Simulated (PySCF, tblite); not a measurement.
# C₁₁H₂₄BF₄N: electronic excitations, NMR shifts

Wanted: electronic excitations, NMR shifts for C₁₁H₂₄BF₄N (`CCCCCC[N+]1(C)CCCC1.F[B-](F)(F)F`).

Computed with tblite 0.8.0 and PySCF 2.14.0 and routines of our own; the level stands in each step. Atoms count from 0.

## (1) The system as given

41 atoms, charge 0, multiplicity 1; geometry from: force field, distance geometry or constructed start.

## (2) Relaxing the molecule with GFN2-xTB

What the job is given:

```
{"job": {"kind": "relax", "xc": "GFN2-xTB", "basis": "xTB"}, "charge": 0, "multiplicity": 1}
C      4.986900    -0.264300     0.760100
C      4.398100    -0.301600    -0.650300
C      3.058200     0.405800    -0.767800
C      1.933200    -0.263300     0.021000
C      0.585000     0.418300    -0.213500
C     -0.521300    -0.258600     0.595000
N     -1.918400     0.301400     0.294000
C     -2.003700     1.787700     0.634800
C     -2.326300     0.050600    -1.170600
C     -3.771100    -0.413800    -1.091300
C     -3.768800    -1.286200     0.139800
C     -2.972000    -0.475400     1.144600
F     -1.235800     3.124200     5.007800
B     -1.327700     2.735200     3.602400
F     -2.715100     2.845000     3.168700
F     -0.876700     1.364300     3.456200
F     -0.499400     3.617700     2.799800
H      5.058900     0.763800     1.123400
H      4.369400    -0.831300     1.468600
H      5.988400    -0.699100     0.768600
H      5.109400     0.178800    -1.326100
H      4.303500    -1.345500    -0.967500
H      2.778500     0.434700    -1.823400
H      3.153100     1.447400    -0.449600
H      2.163400    -0.233500     1.099300
H      1.858600    -1.324500    -0.258400
H      0.356900     0.391000    -1.288000
H      0.674900     1.474100     0.068500
H     -0.554400    -1.333500     0.385600
H     -0.342200    -0.117800     1.674600
H     -1.343700     2.342400    -0.037200
H     -1.710800     1.919700     1.677200
H     -3.040700     2.114700     0.480200
H     -1.689500    -0.744800    -1.567200
H     -2.191200     0.971000    -1.754900
H     -4.444300     0.442100    -0.967100
H     -4.074200    -0.959200    -1.993900
H     -3.262200    -2.235000    -0.064300
H     -4.775000    -1.509800     0.500400
H     -3.610400     0.262700     1.654400
H     -2.461200    -1.094900     1.894000
```

Run with:

```sh
$ OMP_NUM_THREADS=1 python large_run.py task.json out
```

One launch serves the whole session: the jobs run in the order shown.

What it wrote:

```text
step      E/eV     max force
  0   -1607.31262    2.337
  1   -1607.61816    1.398
  2   -1607.77748    1.477
  3   -1607.81050    0.260
  4   -1607.82233    0.225
  5   -1607.83882    0.325
  6   -1607.84623    0.212
  7   -1607.85506    0.144
  8   -1607.85981    0.192
  9   -1607.86418    0.219
 10   -1607.86726    0.149
 11   -1607.87036    0.124
 12   -1607.87388    0.177
 13   -1607.87835    0.254
 14   -1607.88349    0.236
 15   -1607.88882    0.149
 16   -1607.89411    0.168
 17   -1607.89939    0.215
 18   -1607.90404    0.257
 19   -1607.90797    0.194
 20   -1607.91191    0.126
 21   -1607.91682    0.210
 22   -1607.92298    0.254
 23   -1607.92920    0.191
 24   -1607.93428    0.144
 25   -1607.93949    0.175
 26   -1607.94693    0.269
 27   -1607.95657    0.358
 28   -1607.96652    0.312
 29   -1607.97503    0.157
 30   -1607.98153    0.159
 31   -1607.98796    0.283
 32   -1607.99637    0.293
 33   -1608.00436    0.168
 34   -1608.01168    0.160
 35   -1608.01976    0.234
 36   -1608.02837    0.288
 37   -1608.03672    0.239
 38   -1608.04397    0.152
 39   -1608.04946    0.163
 40   -1608.05467    0.284
 41   -1608.06087    0.208
 42   -1608.06761    0.134
 43   -1608.07231    0.158
 44   -1608.07898    0.254
 45   -1608.08534    0.247
 46   -1608.09182    0.150
 47   -1608.09764    0.133
 48   -1608.10346    0.184
 49   -1608.10986    0.211
 50   -1608.11582    0.128
 51   -1608.12082    0.130
 52   -1608.12547    0.151
 53   -1608.13050    0.199
 54   -1608.13611    0.144
 55   -1608.14079    0.136
 56   -1608.14477    0.128
 57   -1608.14915    0.157
 58   -1608.15348    0.119
 59   -1608.15673    0.076
 60   -1608.15775    0.063
 61   -1608.15930    0.050
 62   -1608.15986    0.055
 63   -1608.16152    0.069
 64   -1608.16249    0.056
 65   -1608.16334    0.054
 66   -1608.16402    0.055
 67   -1608.16489    0.057
 68   -1608.16581    0.060
 69   -1608.16667    0.051
 70   -1608.16734    0.041
 71   -1608.16790    0.040
 72   -1608.16838    0.039
 73   -1608.16880    0.037
 74   -1608.16916    0.035
 75   -1608.16951    0.029
 76   -1608.16986    0.036
 77   -1608.17019    0.032
 78   -1608.17051    0.031
 79   -1608.17083    0.033
 80   -1608.17114    0.033
 81   -1608.17144    0.035
 82   -1608.17172    0.030
 83   -1608.17203    0.034
 84   -1608.17237    0.034
 85   -1608.17274    0.038
 86   -1608.17307    0.043
 87   -1608.17339    0.038
 88   -1608.17372    0.032
 89   -1608.17406    0.037
 90   -1608.17437    0.033
 91   -1608.17463    0.028
 92   -1608.17487    0.027
 93   -1608.17510    0.029
 94   -1608.17532    0.029
 95   -1608.17551    0.019
```

Along the way:

| step | energy from step 0 (eV) | largest force (eV/Å) |
| --- | --- | --- |
| 0 | 0.0000 | 2.3373 |
| 1 | -0.3055 | 1.3981 |
| 2 | -0.4649 | 1.4770 |
| 3 | -0.4979 | 0.2603 |
| 4 | -0.5097 | 0.2254 |
| 5 | -0.5262 | 0.3251 |
| 6 | -0.5336 | 0.2129 |
| 7 | -0.5424 | 0.1436 |
| 8 | -0.5472 | 0.1928 |
| 15 | -0.5762 | 0.1488 |
| 23 | -0.6166 | 0.1917 |
| 30 | -0.6689 | 0.1593 |
| 38 | -0.7314 | 0.1526 |
| 45 | -0.7727 | 0.2471 |
| 53 | -0.8179 | 0.1995 |
| 60 | -0.8451 | 0.0631 |
| 68 | -0.8532 | 0.0597 |
| 75 | -0.8569 | 0.0290 |
| 83 | -0.8594 | 0.0342 |
| 91 | -0.8620 | 0.0275 |
| 92 | -0.8623 | 0.0269 |
| 93 | -0.8625 | 0.0287 |
| 94 | -0.8627 | 0.0294 |
| 95 | -0.8629 | 0.0188 |

Distances of close pairs at the start and the end, largest changes first:

```
   bond  before (Å)  after (Å)  change (Å)
F12–B13       1.461      1.353      -0.108
B13–F14       1.458      1.399      -0.059
 N6–C11       1.561      1.505      -0.056
  N6–C7       1.527      1.473      -0.054
B13–F16       1.452      1.401      -0.051
B13–F15       1.451      1.399      -0.051
  N6–C8       1.541      1.490      -0.051
  C5–N6       1.535      1.487      -0.048
```

The end geometry stands in the next job.

## (3) Vibrational analysis with GFN2-xTB

What the job is given:

```
{"job": {"kind": "ir", "xc": "GFN2-xTB", "basis": "xTB"}, "charge": 0, "multiplicity": 1}
C      4.912419    -0.268731     0.802235
C      4.359173    -0.316140    -0.616409
C      3.070784     0.488441    -0.785182
C      1.905435    -0.082036     0.019963
C      0.594218     0.635425    -0.303980
C     -0.503908     0.121838     0.621793
N     -1.890340     0.471995     0.215584
C     -2.037601     1.935528     0.140595
C     -2.247107    -0.146877    -1.092022
C     -3.721214    -0.506004    -0.980162
C     -3.791019    -1.034460     0.447791
C     -2.870708    -0.087351     1.211015
F     -1.201591     2.382043     4.935583
B     -1.375595     1.877071     3.692847
F     -2.648281     2.157208     3.184824
F     -1.216093     0.487105     3.663416
F     -0.452105     2.405238     2.781451
H      5.061713     0.760451     1.118881
H      4.237288    -0.749810     1.503920
H      5.869169    -0.782616     0.848831
H      5.109206     0.085327    -1.301013
H      4.175349    -1.355100    -0.900710
H      2.801134     0.499313    -1.845308
H      3.246692     1.520348    -0.475520
H      2.103624     0.029303     1.085293
H      1.802675    -1.148809    -0.197246
H      0.343558     0.462127    -1.353333
H      0.741604     1.704627    -0.152509
H     -0.450143    -0.967781     0.682222
H     -0.335675     0.527108     1.619142
H     -1.375597     2.343327    -0.618864
H     -1.780095     2.374905     1.101476
H     -3.066739     2.192329    -0.097242
H     -1.659262    -1.057682    -1.221411
H     -2.029936     0.535182    -1.911599
H     -4.349159     0.377135    -1.098131
H     -4.018684    -1.243675    -1.722275
H     -3.414402    -2.057280     0.485919
H     -4.797684    -1.025711     0.857238
H     -3.424039     0.735743     1.659330
H     -2.336917    -0.578780     2.021877
```

What it wrote:

```text
mode    cm-1     km/mol
  1     -21.1      1.57
  2      18.7      4.25
  3      28.9      2.67
  4      49.4      0.07
  5      69.3      2.70
  6      79.4      1.93
  7      82.6      0.22
  8      89.0      1.28
  9      95.5      1.84
 10     107.3      1.41
 11     112.8      2.11
 12     129.4     20.93
 13     164.1      5.10
 14     195.0      1.18
 15     242.6      0.76
 16     252.7      0.47
 17     278.4      0.59
 18     291.6      0.52
 19     318.1      0.04
 20     319.0      0.05
 21     349.0      0.80
 22     375.6      0.85
 23     401.5      0.47
 24     450.6     21.19
 25     452.8     22.56
 26     457.9      0.54
 27     461.0     54.08
 28     473.1      0.28
 29     505.0      3.06
 30     575.6      4.02
 31     630.8      0.71
 32     712.2      9.33
 33     774.2      1.98
 34     781.1      9.22
 35     807.4      7.74
 36     834.9      0.56
 37     846.2      8.82
 38     874.1      5.24
 39     915.5     47.24
 40     920.6     33.09
 41     927.3    352.13
 42     931.3     29.35
 43     934.5    351.09
 44     972.7     33.83
 45     992.1     12.94
 46     996.2     16.07
 47    1010.7      3.64
 48    1019.9     14.15
 49    1043.4     11.33
 50    1048.9     11.55
 51    1079.6      4.90
 52    1084.9      1.69
 53    1096.9     33.70
 54    1099.5    154.08
 55    1104.8    396.49
 56    1114.5      1.96
 57    1130.7      0.52
 58    1139.7      0.53
 59    1154.3      0.82
 60    1179.0      1.69
 61    1189.8      1.52
 62    1201.4      4.22
 63    1214.4      0.96
 64    1234.5      2.06
 65    1241.6      1.22
 66    1253.4      2.78
 67    1270.8      3.77
 68    1277.1      8.93
 69    1283.1      0.51
 70    1291.7      0.30
 71    1294.3      1.64
 72    1315.7      0.90
 73    1319.9      1.28
 74    1333.7      2.17
 75    1341.8      1.07
 76    1354.1      3.01
 77    1368.2      2.95
 78    1374.6      0.08
 79    1413.2     22.35
 80    1418.7      3.30
 81    1450.8     21.04
 82    1453.7      7.45
 83    1467.3     19.68
 84    1470.9     23.14
 85    1480.9      9.14
 86    1483.5      9.44
 87    1487.2      0.27
 88    1489.7      1.84
 89    1492.9      6.96
 90    1495.4      0.96
 91    1497.8      2.98
 92    1504.9      1.15
 93    1509.3      2.56
 94    2953.1     32.50
 95    2958.6      8.11
 96    2965.7     25.61
 97    2969.4     64.82
 98    2978.1     12.76
 99    2984.4     50.49
100    2986.9      8.41
101    2989.2     53.22
102    2995.5      6.59
103    3010.7     25.36
104    3012.2     47.71
105    3017.2     27.28
106    3025.1     15.51
107    3031.7      3.52
108    3036.4     22.53
109    3041.5     23.51
110    3042.0     34.86
111    3044.7     42.93
112    3047.2      7.64
113    3050.2      5.27
114    3053.7     10.10
115    3056.0     32.07
116    3056.4     12.18
117    3073.2     66.65
```

Which atoms move in the most intense modes:

```
cm⁻¹  km/mol                                   atoms
 461    54.1  F12 32 %, F16 20 %, F15 19 %, F14 19 %
 927   352.1                      B13 66 %, F16 11 %
 934   351.1                                B13 65 %
1100   154.1              C4 22 %, B13 20 %, C5 13 %
1105   396.5                      B13 52 %, F12 15 %
2969    64.8                      H26 70 %, H25 12 %
2989    53.2                                H23 81 %
3073    66.7                                H31 91 %
```

## (4) Electronic excitations: TDDFT wB97X-D/6-31G*

Settings changed since step 3:

```diff
@@ -1,2 +1,2 @@
-{"job": {"kind": "ir", "xc": "GFN2-xTB", "basis": "xTB"}, "charge": 0, "multiplicity": 1}
+{"job": {"kind": "uv", "basis": "6-31G*", "grid": 1, "kgrid": 0, "vcut": 1.5, "nstates": 6, "ntriplets": 2, "tda": false, "delta": [], "pop": true, "xc": "wB97X-D"}, "charge": 0, "multiplicity": 1}
 C      4.912419    -0.268731     0.802235
```

With the program's defaults for keys left out, this is: TDDFT wB97X-D/6-31G*, vertical, gas phase, core orbitals frozen in the response, virtual orbitals cut by energy.

What it wrote:

```text
start: PBE on a coarse grid of 31331 points
cycle   1  E = -911.4304889915  dE =  1.453e+00  |g| = 1.315e+00  |ddm| = 5.527e+00
cycle   2  E = -910.9300680171  dE =  5.004e-01  |g| = 2.111e+00  |ddm| = 3.191e+00
cycle   3  E = -911.7709291070  dE = -8.409e-01  |g| = 2.012e-01  |ddm| = 1.966e+00
cycle   4  E = -911.7788381670  dE = -7.909e-03  |g| = 8.184e-02  |ddm| = 2.704e-01
cycle   5  E = -911.7802776582  dE = -1.439e-03  |g| = 1.886e-02  |ddm| = 9.103e-02
cycle   6  E = -911.7803380663  dE = -6.041e-05  |g| = 7.002e-03  |ddm| = 1.833e-02
final grid: 133604 points
cycle   7  E = -912.5123906082  dE = -1.005e-02  |g| = 6.827e-02  |ddm| = 4.349e-01
cycle   8  E = -912.5128287167  dE = -4.381e-04  |g| = 5.504e-02  |ddm| = 1.041e-01
cycle   9  E = -912.5133323403  dE = -5.036e-04  |g| = 6.965e-03  |ddm| = 3.649e-02
cycle  10  E = -912.5133411329  dE = -8.793e-06  |g| = 2.014e-03  |ddm| = 1.088e-02
cycle  11  E = -912.5133438864  dE = -2.754e-06  |g| = 4.154e-04  |ddm| = 3.124e-03
cycle  12  E = -912.5133427388  dE =  1.148e-06  |g| = 1.329e-04  |ddm| = 5.481e-04
cycle  13  E = -912.5133432531  dE = -5.143e-07  |g| = 5.253e-05  |ddm| = 1.773e-04
converged SCF energy = -912.5133432531

Static polarisability (au): isotropic 127.494, principal 112.761 123.968 145.751

Singlet excitations
state   eV       nm        f      main configurations
  1   9.7356    127.4   0.00028   H-2->L 0.60, H->L 0.24
  2   9.8743    125.6   0.00009   H->L 0.54, H-2->L 0.26
  3   9.9885    124.1   0.00055   H-1->L 0.77
  4  10.2419    121.1   0.01252   H-2->L+1 0.55, H->L+1 0.23
  5  10.3254    120.1   0.01934   H-5->L 0.37, H->L+1 0.15, H-12->L 0.10
  6  10.4259    118.9   0.01640   H->L+1 0.35, H-2->L+1 0.26

Triplet excitations (Tamm-Dancoff, eV): 9.7001 9.8294
```

It took 1.7 min on 1 thread of Arm Neoverse N1, shared host; peak memory 0.58 GiB.

Frontier orbitals and where they lie:

```csv
orbital,eV,atoms
HOMO−4,-10.78,"F15 26 %, F12 23 %, F14 23 %"
HOMO−3,-10.78,"F16 26 %, F14 23 %, F12 21 %"
HOMO−2,-9.99,"F16 35 %, F14 32 %, F15 31 %"
HOMO−1,-9.94,"F12 46 %, F16 31 %, F15 12 %"
HOMO,-9.89,"F12 42 %, F15 28 %, F14 28 %"
LUMO,3.03,"C8 11 %, H33 9 %, C9 8 %"
LUMO+1,3.53,"C8 11 %, H34 11 %, H33 10 %"
LUMO+2,3.96,"H26 14 %, C4 14 %, C3 6 %"
LUMO+3,4.23,"C8 20 %, N6 13 %, C7 6 %"
```

With each of the 6 states as a Gaussian band of 0.4 eV half-width at 1/e, the curve within the window shown has maxima at 120 nm (ε 1,900) L/(mol cm). Beyond the last state computed it falls off for lack of states. The curve at chosen wavelengths:

```csv
nm,ε (L/mol/cm)
116,784
117,1135
118,1482
119,1755
120,1895
121,1874
122,1706
123,1437
124,1124
125,821
126,564
127,365
128,225
129,133
130,76
131,43
132,24
133,13
134,7
135,4
136,2
```

Ground-state properties from the same run:

```csv
property,computed
dipole moment (D),13.64
polarisability (Å³),18.89
HOMO–LUMO gap (eV),12.92
−ε(HOMO) (eV),9.89
```

(Part 1 of 2 ends here.)
